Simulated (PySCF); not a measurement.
# Solver options tried on SbS⁺

Do solver options change the result for SbS⁺, or only the number of cycles?

Computed with PySCF 2.14.0. Level: each script names its method and basis.

7 further runs of the same task are left out: 1 for a known fault of the program, 6 that didn't finish.

## 1. The system as given

SbS⁺: 2 atoms, charge 1, spin multiplicity 1.

Bond lengths: Sb1–S2 2.205 Å.

## 2. Base script

input.py reads:

```python
from pyscf import gto, scf, mp

mol = gto.M(
    atom='Sb 0 0 0; S 0 0 2.205',
    basis='def2-svpd',
    ecp={'Sb': 'def2-svpd'},
    charge=1,
    spin=0,
    symmetry=True,
    verbose=4,
)
mf = scf.RHF(mol)
mf.kernel()
mp.MP2(mf, frozen=9).kernel()
mf.dip_moment()
print('orbital energies (hartree):', mf.mo_energy[..., max(0, mol.nelec[1]-3):mol.nelec[0]+3].round(4))
```

On the command line:

```
$ python input.py
```

Its log is not repeated here.

Base result: E(SCF) = -636.393670 Eh, 11 cycles, E(MP2) − E(SCF) = -0.25046 Eh.

The bond length is a typed value, not an optimised one. The dipole of an ion depends on the origin.

## 3. Point-group symmetry off

Edit 1 changes point-group symmetry: on → off.

Changes to input.py since step 2:

```diff
@@ -8,3 +8,2 @@
     spin=0,
-    symmetry=True,
     verbose=4,
```

On the command line:

```
$ python input.py
```

Output, shortened:

```text
[lines on the frontier levels of each cycle are left out]
PySCF version 2.14.0

[INPUT] verbose = 4
[INPUT] num. atoms = 2
[INPUT] num. electrons = 38
[INPUT] charge = 1
[INPUT] spin (= nelec alpha-beta = 2S) = 0
[INPUT] symmetry False subgroup None
[INPUT] Mole.unit = angstrom
[INPUT] Symbol           X                Y                Z      unit          X                Y                Z       unit  Magmom
[INPUT]  1 Sb     0.000000000000   0.000000000000   0.000000000000 AA    0.000000000000   0.000000000000   0.000000000000 Bohr   0.0
[INPUT]  2 S      0.000000000000   0.000000000000   2.205000000000 AA    0.000000000000   0.000000000000   4.166846104666 Bohr   0.0

nuclear repulsion = 88.3161966524082
number of shells = 23
number of NR pGTOs = 112
number of NR cGTOs = 59
basis = def2-svpd
ecp = {'Sb': 'def2-svpd'}

******** <class 'pyscf.scf.hf.RHF'> ********
method = RHF
initial guess = minao
damping factor = 0
level_shift factor = 0
DIIS = <class 'pyscf.scf.diis.CDIIS'>
diis_start_cycle = 1
diis_space = 8
diis_damp = 0
SCF conv_tol = 1e-09
SCF conv_tol_grad = None
SCF max_cycles = 50
direct_scf = True
direct_scf_tol = 1e-13
Set gradient conv threshold to 3.16228e-05
Initial guess from minao.
init E= -610.632014376888
cycle= 1 E= -634.716719285993  delta_E= -24.1  |g|= 2.28  |ddm|= 9.52
cycle= 2 E= -634.864010911139  delta_E= -0.147  |g|= 2.13  |ddm|= 5.78
cycle= 3 E= -636.379576910431  delta_E= -1.52  |g|= 0.163  |ddm|= 2.74
cycle= 4 E= -636.390022685457  delta_E= -0.0104  |g|= 0.0875  |ddm|= 0.408
cycle= 5 E= -636.3932243176  delta_E= -0.0032  |g|= 0.0202  |ddm|= 0.15
cycle= 6 E= -636.393610302032  delta_E= -0.000386  |g|= 0.00599  |ddm|= 0.078
cycle= 7 E= -636.393658549323  delta_E= -4.82e-05  |g|= 0.00276  |ddm|= 0.0244
cycle= 8 E= -636.393669133035  delta_E= -1.06e-05  |g|= 0.000982  |ddm|= 0.0136
cycle= 9 E= -636.393669922393  delta_E= -7.89e-07  |g|= 9.2e-05  |ddm|= 0.0041
cycle= 10 E= -636.39366993069  delta_E= -8.3e-09  |g|= 1.89e-05  |ddm|= 0.000316
cycle= 11 E= -636.39366993101  delta_E= -3.2e-10  |g|= 2.08e-06  |ddm|= 5.84e-05
Extra cycle  E= -636.393669931012  delta_E= -1.93e-12  |g|= 7.36e-07  |ddm|= 6.78e-06
converged SCF energy = -636.393669931012

******** <class 'pyscf.mp.mp2.RMP2'> ********
nocc = 10, nmo = 50
frozen orbitals 9
E(RMP2) = -636.644133495149  E_corr = -0.250463564136869
E(SCS-RMP2) = -636.634914108133  E_corr = -0.241244177120557
E_corr(same-spin) = -0.0684370382811771
E_corr(oppo-spin) = -0.182026525855692

WARN: System has nonzero charge 1; the dipole moment is origin-dependent.
Location of origin: [0. 0. 0.]

Dipole moment(X, Y, Z, Debye):  0.00000,  0.00000,  0.10899
orbital energies (hartree): [-0.652  -0.6106 -0.6106 -0.2564 -0.2564 -0.1136]
```

Run time: 0.92 s. Hardware: 1 thread, shared host.

This run: E(SCF) = -636.393670 Eh (no change), 11 cycles, E(MP2) − E(SCF) = -0.25046 Eh.

## 4. Level shift 0.3 hartree

Edit 2 changes level shift: none → 0.3 hartree.

Changes to input.py since step 2:

```diff
@@ -12,2 +12,3 @@
 mf = scf.RHF(mol)
+mf.level_shift = 0.3
 mf.kernel()
```

On the command line:

```
$ python input.py
```

Output:

```text
[... 7 set-up lines left out, the same as in an earlier log ...]
[INPUT] symmetry True subgroup None
[... 6 set-up lines left out, the same as in an earlier log ...]
point group symmetry = Coov
symmetry origin: [0.         0.         0.99506773]
symmetry axis x: [1. 0. 0.]
symmetry axis y: [0. 1. 0.]
symmetry axis z: [0. 0. 1.]
num. orbitals of irrep A1 = 23
num. orbitals of irrep E1x = 13
num. orbitals of irrep E1y = 13
num. orbitals of irrep E2x = 5
num. orbitals of irrep E2y = 5
[... 6 set-up lines left out, the same as in an earlier log ...]
******** <class 'pyscf.scf.hf_symm.SymAdaptedRHF'> ********
method = SymAdaptedRHF
[... 2 set-up lines left out, the same as in an earlier log ...]
level_shift factor = 0.3
[... 9 set-up lines left out, the same as in an earlier log ...]
Freeze 0 electrons in irreps []
    38 free electrons in irreps A1 E1x E1y E2x E2y
[... 2 set-up lines left out, the same as in an earlier log ...]
init E= -610.632014376888
HOMO (A1) = -0.736939816438749  LUMO (E1y) = -0.465208620963958  gap/eV = 7.39418
cycle= 1 E= -635.454948514286  delta_E= -24.8  |g|= 1.92  |ddm|=  9.2
HOMO (A1) = -0.468904340534792  LUMO (E1y) = 0.00471980793692062  gap/eV = 12.88797
cycle= 2 E= -636.182061612642  delta_E= -0.727  |g|= 0.885  |ddm|= 3.69
HOMO (E1y) = -0.561261955407493  LUMO (E1y) = 0.0502730336577262  gap/eV = 16.64071
cycle= 3 E= -636.376760081138  delta_E= -0.195  |g|= 0.198  |ddm|= 0.981
HOMO (E1y) = -0.604708108397991  LUMO (E1y) = 0.0400878158011553  gap/eV = 17.54579
cycle= 4 E= -636.391206341828  delta_E= -0.0144  |g|= 0.0543  |ddm|= 0.303
HOMO (E1y) = -0.609546832683513  LUMO (E1y) = 0.0433320869847114  gap/eV = 17.76574
cycle= 5 E= -636.393018924062  delta_E= -0.00181  |g|= 0.0221  |ddm|= 0.134
HOMO (E1y) = -0.610953866316744  LUMO (E1y) = 0.0436799575008537  gap/eV = 17.81349
cycle= 6 E= -636.39348291112  delta_E= -0.000464  |g|= 0.0102  |ddm|= 0.0717
HOMO (E1y) = -0.610363117510641  LUMO (E1y) = 0.0438458250302203  gap/eV = 17.80193
cycle= 7 E= -636.393615079856  delta_E= -0.000132  |g|= 0.00482  |ddm|= 0.0358
HOMO (E1y) = -0.610668538204004  LUMO (E1y) = 0.0436567018120693  gap/eV = 17.80510
cycle= 8 E= -636.393656604455  delta_E= -4.15e-05  |g|= 0.00238  |ddm|= 0.0204
HOMO (E1y) = -0.610629805370695  LUMO (E1y) = 0.0436523334477519  gap/eV = 17.80392
cycle= 9 E= -636.393667164543  delta_E= -1.06e-05  |g|= 0.00118  |ddm|= 0.0106
HOMO (E1y) = -0.610561573900301  LUMO (E1y) = 0.0436115223867697  gap/eV = 17.80096
cycle= 10 E= -636.393669372421  delta_E= -2.21e-06  |g|= 0.000658  |ddm|= 0.00488
HOMO (E1y) = -0.610551357169821  LUMO (E1y) = 0.043618930391415  gap/eV = 17.80088
cycle= 11 E= -636.393669815771  delta_E= -4.43e-07  |g|= 0.000334  |ddm|= 0.00175
HOMO (E1y) = -0.610560154607339  LUMO (E1y) = 0.0436118551705311  gap/eV = 17.80093
cycle= 12 E= -636.393669906831  delta_E= -9.11e-08  |g|= 0.000164  |ddm|= 0.000667
HOMO (E1y) = -0.610557341729897  LUMO (E1y) = 0.0436126278129212  gap/eV = 17.80087
cycle= 13 E= -636.393669926062  delta_E= -1.92e-08  |g|= 7.5e-05  |ddm|= 0.000267
HOMO (E1y) = -0.610556158913886  LUMO (E1y) = 0.0436124088450205  gap/eV = 17.80083
cycle= 14 E= -636.393669929965  delta_E= -3.9e-09  |g|= 3.54e-05  |ddm|= 0.000117
HOMO (E1y) = -0.610555380236105  LUMO (E1y) = 0.0436123736766776  gap/eV = 17.80081
cycle= 15 E= -636.393669930783  delta_E= -8.18e-10  |g|= 1.76e-05  |ddm|= 5.29e-05
HOMO (E1y) = -0.610557915926338  LUMO (E1y) = -0.256386913152862  gap/eV = 9.63748
Extra cycle  E= -636.393669930834  delta_E= -5.08e-11  |g|= 2.21e-05  |ddm|= 5.1e-05
converged SCF energy = -636.393669930834

******** <class 'pyscf.mp.mp2.RMP2'> ********
nocc = 10, nmo = 50
frozen orbitals 9
E(RMP2) = -636.644133181842  E_corr = -0.250463251008225
E(SCS-RMP2) = -636.634913804796  E_corr = -0.241243873962228
E_corr(same-spin) = -0.0684369545165106
E_corr(oppo-spin) = -0.182026296491715

WARN: System has nonzero charge 1; the dipole moment is origin-dependent.
Location of origin: [0. 0. 0.]

Dipole moment(X, Y, Z, Debye):  0.00000,  0.00000,  0.10875
orbital energies (hartree): [-0.652  -0.6106 -0.6106 -0.2564 -0.2564 -0.1136]
```

Run time: 0.97 s. Hardware: 1 thread, shared host.

This run: E(SCF) = -636.393670 Eh (no change), 15 cycles, E(MP2) − E(SCF) = -0.25046 Eh.

## 5. Convergence threshold 1e-11 hartree

Edit 3 changes convergence threshold: default → 1e-11 hartree.

Changes to input.py since step 2:

```diff
@@ -12,2 +12,3 @@
 mf = scf.RHF(mol)
+mf.conv_tol = 1e-11
 mf.kernel()
```

On the command line:

```
$ python input.py
```

Output, shortened:

```text
[lines on the frontier levels of each cycle are left out]
[... 39 set-up lines left out, the same as in an earlier log ...]
SCF conv_tol = 1e-11
[... 6 set-up lines left out, the same as in an earlier log ...]
Set gradient conv threshold to 3.16228e-06
[... 1 set-up line left out, the same as in an earlier log ...]
init E= -610.632014376888
cycle= 1 E= -634.716719285995  delta_E= -24.1  |g|= 2.28  |ddm|= 9.52
cycle= 2 E= -634.864010911142  delta_E= -0.147  |g|= 2.13  |ddm|= 5.78
cycle= 3 E= -636.379576910431  delta_E= -1.52  |g|= 0.163  |ddm|= 2.74
cycle= 4 E= -636.390022685459  delta_E= -0.0104  |g|= 0.0875  |ddm|= 0.408
cycle= 5 E= -636.393224317601  delta_E= -0.0032  |g|= 0.0202  |ddm|= 0.15
cycle= 6 E= -636.393610302033  delta_E= -0.000386  |g|= 0.00599  |ddm|= 0.078
cycle= 7 E= -636.393658549323  delta_E= -4.82e-05  |g|= 0.00276  |ddm|= 0.0244
cycle= 8 E= -636.393669133035  delta_E= -1.06e-05  |g|= 0.000982  |ddm|= 0.0136
cycle= 9 E= -636.393669922392  delta_E= -7.89e-07  |g|= 9.2e-05  |ddm|= 0.0041
cycle= 10 E= -636.393669930691  delta_E= -8.3e-09  |g|= 1.89e-05  |ddm|= 0.000316
cycle= 11 E= -636.393669931011  delta_E= -3.2e-10  |g|= 2.08e-06  |ddm|= 5.84e-05
cycle= 12 E= -636.393669931013  delta_E= -1.25e-12  |g|= 4.53e-07  |ddm|= 9.71e-06
Extra cycle  E= -636.393669931014  delta_E= -1.14e-12  |g|= 3.7e-07  |ddm|= 1.41e-06
converged SCF energy = -636.393669931014

******** <class 'pyscf.mp.mp2.RMP2'> ********
nocc = 10, nmo = 50
frozen orbitals 9
E(RMP2) = -636.644133542546  E_corr = -0.2504636115318
E(SCS-RMP2) = -636.634914152059  E_corr = -0.241244221045546
E_corr(same-spin) = -0.068437053222247
E_corr(oppo-spin) = -0.182026558309553

WARN: System has nonzero charge 1; the dipole moment is origin-dependent.
Location of origin: [0. 0. 0.]

Dipole moment(X, Y, Z, Debye):  0.00000,  0.00000,  0.10899
orbital energies (hartree): [-0.652  -0.6106 -0.6106 -0.2564 -0.2564 -0.1136]
```

Run time: 0.92 s. Hardware: 1 thread, shared host.

This run: E(SCF) = -636.393670 Eh (no change), 12 cycles, E(MP2) − E(SCF) = -0.25046 Eh.

## 6. Damping 0.95

Edit 4 changes damping: none → 0.95.

Changes to input.py since step 2:

```diff
@@ -12,2 +12,4 @@
 mf = scf.RHF(mol)
+mf.damp = 0.95
+mf.diis_start_cycle = 8
 mf.kernel()
```

On the command line:

```
$ python input.py
```

Output, shortened:

```text
[lines on the frontier levels of each cycle are left out]
[... 33 set-up lines left out, the same as in an earlier log ...]
damping factor = 0.95
[... 2 set-up lines left out, the same as in an earlier log ...]
diis_start_cycle = 8
[... 11 set-up lines left out, the same as in an earlier log ...]
init E= -610.632014376888
cycle= 1 E= -634.716719285995  delta_E= -24.1  |g|= 2.28  |ddm|= 9.52
cycle= 2 E= -635.123235694992  delta_E= -0.407  |g|= 2.07  |ddm|= 0.494
cycle= 3 E= -635.462069931361  delta_E= -0.339  |g|= 1.84  |ddm|= 0.443
cycle= 4 E= -635.718190082338  delta_E= -0.256  |g|= 1.62  |ddm|= 0.38
cycle= 5 E= -635.898614781286  delta_E= -0.18  |g|= 1.44  |ddm|= 0.317
cycle= 6 E= -636.021810029312  delta_E= -0.123  |g|= 1.28  |ddm|= 0.263
cycle= 7 E= -636.10600729782  delta_E= -0.0842  |g|= 1.16  |ddm|= 0.219
cycle= 8 E= -636.242510946885  delta_E= -0.137  |g|= 0.695  |ddm|= 2.86
cycle= 9 E= -636.141579351925  delta_E= 0.101  |g|= 0.818  |ddm|= 1.91
cycle= 10 E= -636.39079012927  delta_E= -0.249  |g|= 0.0813  |ddm|= 1.11
cycle= 11 E= -636.393402290837  delta_E= -0.00261  |g|= 0.0148  |ddm|= 0.137
cycle= 12 E= -636.393613036125  delta_E= -0.000211  |g|= 0.006  |ddm|= 0.0504
cycle= 13 E= -636.393660482588  delta_E= -4.74e-05  |g|= 0.00264  |ddm|= 0.0258
cycle= 14 E= -636.393669424594  delta_E= -8.94e-06  |g|= 0.000595  |ddm|= 0.0129
cycle= 15 E= -636.393669927355  delta_E= -5.03e-07  |g|= 5.78e-05  |ddm|= 0.00334
cycle= 16 E= -636.393669930848  delta_E= -3.49e-09  |g|= 1.39e-05  |ddm|= 0.000215
cycle= 17 E= -636.393669931005  delta_E= -1.57e-10  |g|= 3.63e-06  |ddm|= 3.37e-05
Extra cycle  E= -636.39366993101  delta_E= -4.89e-12  |g|= 2.59e-06  |ddm|= 8.54e-06
converged SCF energy = -636.39366993101

******** <class 'pyscf.mp.mp2.RMP2'> ********
nocc = 10, nmo = 50
frozen orbitals 9
E(RMP2) = -636.644133650619  E_corr = -0.250463719608981
E(SCS-RMP2) = -636.634914254742  E_corr = -0.241244323732413
E_corr(same-spin) = -0.0684370843827285
E_corr(oppo-spin) = -0.182026635226253

WARN: System has nonzero charge 1; the dipole moment is origin-dependent.
Location of origin: [0. 0. 0.]

Dipole moment(X, Y, Z, Debye):  0.00000,  0.00000,  0.10903
orbital energies (hartree): [-0.652  -0.6106 -0.6106 -0.2564 -0.2564 -0.1136]
```

Run time: 0.99 s. Hardware: 1 thread, shared host.

Result: E(SCF) = -636.393670 Eh (no change), 17 cycles, E(MP2) − E(SCF) = -0.25046 Eh.

The script also starts DIIS later, which adds to the count of cycles.

## 7. Level shift 0.1 hartree

Edit 5 changes level shift: none → 0.1 hartree.

Changes to input.py since step 2:

```diff
@@ -12,2 +12,3 @@
 mf = scf.RHF(mol)
+mf.level_shift = 0.1
 mf.kernel()
```

On the command line:

```
$ python input.py
```

Output, shortened:

```text
[lines on the frontier levels of each cycle are left out]
[... 34 set-up lines left out, the same as in an earlier log ...]
level_shift factor = 0.1
[... 13 set-up lines left out, the same as in an earlier log ...]
init E= -610.632014376888
cycle= 1 E= -635.008057997209  delta_E= -24.4  |g|= 2.15  |ddm|= 9.39
cycle= 2 E= -635.540399136187  delta_E= -0.532  |g|= 1.64  |ddm|= 5.03
cycle= 3 E= -636.368640702098  delta_E= -0.828  |g|= 0.24  |ddm|= 1.93
cycle= 4 E= -636.39171148021  delta_E= -0.0231  |g|= 0.0506  |ddm|= 0.433
cycle= 5 E= -636.393420685171  delta_E= -0.00171  |g|= 0.0135  |ddm|= 0.143
cycle= 6 E= -636.393620288095  delta_E= -0.0002  |g|= 0.00562  |ddm|= 0.0515
cycle= 7 E= -636.393657314238  delta_E= -3.7e-05  |g|= 0.00253  |ddm|= 0.0192
cycle= 8 E= -636.39366863992  delta_E= -1.13e-05  |g|= 0.000749  |ddm|= 0.0131
cycle= 9 E= -636.393669835405  delta_E= -1.2e-06  |g|= 0.000211  |ddm|= 0.00436
cycle= 10 E= -636.393669924405  delta_E= -8.9e-08  |g|= 5.96e-05  |ddm|= 0.00111
cycle= 11 E= -636.393669930702  delta_E= -6.3e-09  |g|= 1.47e-05  |ddm|= 0.000315
cycle= 12 E= -636.393669930994  delta_E= -2.92e-10  |g|= 4.48e-06  |ddm|= 5.53e-05
Extra cycle  E= -636.393669931004  delta_E= -1.05e-11  |g|= 5.07e-06  |ddm|= 1.23e-05
converged SCF energy = -636.393669931004

******** <class 'pyscf.mp.mp2.RMP2'> ********
nocc = 10, nmo = 50
frozen orbitals 9
E(RMP2) = -636.644133529992  E_corr = -0.250463598987734
E(SCS-RMP2) = -636.634914138475  E_corr = -0.241244207470154
E_corr(same-spin) = -0.0684370515174544
E_corr(oppo-spin) = -0.18202654747028

WARN: System has nonzero charge 1; the dipole moment is origin-dependent.
Location of origin: [0. 0. 0.]

Dipole moment(X, Y, Z, Debye):  0.00000,  0.00000,  0.10894
orbital energies (hartree): [-0.652  -0.6106 -0.6106 -0.2564 -0.2564 -0.1136]
```

It took 0.94 s on 1 thread, shared host.

Outcome: E(SCF) = -636.393670 Eh (no change), 12 cycles, E(MP2) − E(SCF) = -0.25046 Eh.

## 8. Smearing width 0.01 hartree

Edit 6 changes smearing width: none → 0.01 hartree; step after the SCF: mp2 → none.

Changes to input.py since step 2:

```diff
@@ -1,2 +1,2 @@
-from pyscf import gto, scf, mp
+from pyscf import gto, scf
 
@@ -12,4 +12,4 @@
 mf = scf.RHF(mol)
+mf = scf.addons.smearing_(mf, sigma=0.01, method='fermi')
 mf.kernel()
-mp.MP2(mf, frozen=9).kernel()
 mf.dip_moment()
```

On the command line:

```
$ python input.py
```

Output:

```text
[... 30 set-up lines left out, the same as in an earlier log ...]
******** <class 'pyscf.scf.smearing.SmearingSymAdaptedRHF'> ********
method = SmearingSymAdaptedRHF
[... 16 set-up lines left out, the same as in an earlier log ...]
init E= -610.632014376888
    sigma = 0.01  Optimized mu = -0.736391115417  entropy = 0.000712921692528
    Total E(T) = -634.716717808352  Free energy = -634.716724937569  E0 = -634.71672137296
cycle= 1 E= -634.716717808352  delta_E= -24.1  |g|= 1.96  |ddm|= 9.52
    sigma = 0.01  Optimized mu = -0.331278904445  entropy = 0.00817964160698
    Total E(T) = -634.863648086432  Free energy = -634.863729882848  E0 = -634.86368898464
cycle= 2 E= -634.863648086432  delta_E= -0.147  |g|= 2.71  |ddm|= 5.78
    sigma = 0.01  Optimized mu = -0.390324504988  entropy = 0.000314171487316
    Total E(T) = -636.379574781219  Free energy = -636.379577922934  E0 = -636.379576352076
cycle= 3 E= -636.379574781219  delta_E= -1.52  |g|= 0.122  |ddm|= 2.74
    sigma = 0.01  Optimized mu = -0.440027036913  entropy = 2.36834203177e-06
    Total E(T) = -636.390020546309  Free energy = -636.390020569992  E0 = -636.39002055815
cycle= 4 E= -636.390020546309  delta_E= -0.0104  |g|= 0.091  |ddm|= 0.408
    sigma = 0.01  Optimized mu = -0.433296898167  entropy = 3.23270813194e-06
    Total E(T) = -636.393223932411  Free energy = -636.393223964738  E0 = -636.393223948575
cycle= 5 E= -636.393223932411  delta_E= -0.0032  |g|= 0.0122  |ddm|= 0.15
    sigma = 0.01  Optimized mu = -0.433738633652  entropy = 3.0793860834e-06
    Total E(T) = -636.393610262097  Free energy = -636.39361029289  E0 = -636.393610277494
cycle= 6 E= -636.393610262097  delta_E= -0.000386  |g|= 0.00365  |ddm|= 0.0781
    sigma = 0.01  Optimized mu = -0.433225430037  entropy = 3.0666803765e-06
    Total E(T) = -636.393658515304  Free energy = -636.393658545971  E0 = -636.393658530638
cycle= 7 E= -636.393658515304  delta_E= -4.83e-05  |g|= 0.00201  |ddm|= 0.0244
    sigma = 0.01  Optimized mu = -0.433497384392  entropy = 3.04559159432e-06
    Total E(T) = -636.393669103611  Free energy = -636.393669134067  E0 = -636.393669118839
cycle= 8 E= -636.393669103611  delta_E= -1.06e-05  |g|= 0.000928  |ddm|= 0.0136
    sigma = 0.01  Optimized mu = -0.43342224174  entropy = 3.06640107337e-06
    Total E(T) = -636.393669893357  Free energy = -636.393669924021  E0 = -636.393669908689
cycle= 9 E= -636.393669893357  delta_E= -7.9e-07  |g|= 5.31e-05  |ddm|= 0.0041
    sigma = 0.01  Optimized mu = -0.433431109984  entropy = 3.06569930375e-06
    Total E(T) = -636.393669901671  Free energy = -636.393669932328  E0 = -636.393669916999
cycle= 10 E= -636.393669901671  delta_E= -8.31e-09  |g|= 1.28e-05  |ddm|= 0.000316
    sigma = 0.01  Optimized mu = -0.433431769145  entropy = 3.0660219473e-06
    Total E(T) = -636.39366990199  Free energy = -636.39366993265  E0 = -636.39366991732
cycle= 11 E= -636.39366990199  delta_E= -3.19e-10  |g|= 1.2e-06  |ddm|= 5.83e-05
    sigma = 0.01  Optimized mu = -0.43343175079  entropy = 3.06604729775e-06
    Total E(T) = -636.39366990199  Free energy = -636.393669932651  E0 = -636.393669917321
Extra cycle  E= -636.39366990199  delta_E= -5.68e-13  |g|= 3.85e-07  |ddm|= 6.77e-06
converged SCF energy = -636.39366990199

WARN: System has nonzero charge 1; the dipole moment is origin-dependent.
Location of origin: [0. 0. 0.]

Dipole moment(X, Y, Z, Debye):  0.00000,  0.00000,  0.10899
orbital energies (hartree): [-0.652  -0.6106 -0.6106 -0.2564 -0.2564 -0.1136]
```

It took 0.8 s on 1 thread, shared host.

Result: E(SCF) = -636.393670 Eh (no change), 11 cycles.

The energy is that at the smeared occupations, without the entropy term.

## 9. Side by side

| run | E(SCF) (hartree) | from base (eV) | cycles | gap (eV) | after the SCF |
| --- | --- | --- | --- | --- | --- |
| base | -636.393670 | 0 | 11 | 9.64 | MP2 correlation -6.815 eV, core frozen |
| point-group symmetry off | -636.393670 | 0.0000 | 11 | 9.64 | MP2 correlation -6.815 eV, core frozen |
| level shift 0.3 hartree | -636.393670 | 0.0000 | 15 | 9.64 | MP2 correlation -6.815 eV, core frozen |
| convergence threshold 1e-11 hartree | -636.393670 | 0.0000 | 12 | 9.64 | MP2 correlation -6.815 eV, core frozen |
| damping 0.95 | -636.393670 | 0.0000 | 17 | 9.64 | MP2 correlation -6.815 eV, core frozen |
| level shift 0.1 hartree | -636.393670 | 0.0000 | 12 | 9.64 | MP2 correlation -6.815 eV, core frozen |
| smearing width 0.01 hartree | -636.393670 | 0.0000 | 11 | n/a | n/a |

Wall time on 1 thread, shared host, start-up included: base 0.98 s; point-group symmetry off 0.92 s; level shift 0.3 hartree 0.97 s; convergence threshold 1e-11 hartree 0.92 s; damping 0.95 0.99 s; level shift 0.1 hartree 0.94 s; smearing width 0.01 hartree 0.8 s.

Distance from each run's final energy (log10 hartree) by cycle:

| run | cycle 1 | cycle 2 | cycle 3 | cycle 5 | cycle 8 | cycle 12 |
| --- | --- | --- | --- | --- | --- | --- |
| base | 0.2 | 0.2 | -1.9 | -3.4 | -6.1 | done |
| point-group symmetry off | 0.2 | 0.2 | -1.9 | -3.4 | -6.1 | done |
| level shift 0.3 hartree | 0.0 | -0.7 | -1.8 | -3.2 | -4.9 | -7.6 |
| convergence threshold 1e-11 hartree | 0.2 | 0.2 | -1.9 | -3.4 | -6.1 | < -11 |
| damping 0.95 | 0.2 | 0.1 | 0.0 | -0.3 | -0.8 | -4.2 |
| level shift 0.1 hartree | 0.1 | -0.1 | -1.6 | -3.6 | -5.9 | -11.0 |
| smearing width 0.01 hartree | 0.2 | 0.2 | -1.9 | -3.4 | -6.1 | done |

With point-group symmetry off or level shift 0.3 hartree or convergence threshold 1e-11 hartree or damping 0.95 or level shift 0.1 hartree or smearing width 0.01 hartree the SCF ends at the base energy. The base needs 11 cycles and the run with damping 0.95 needs 17.
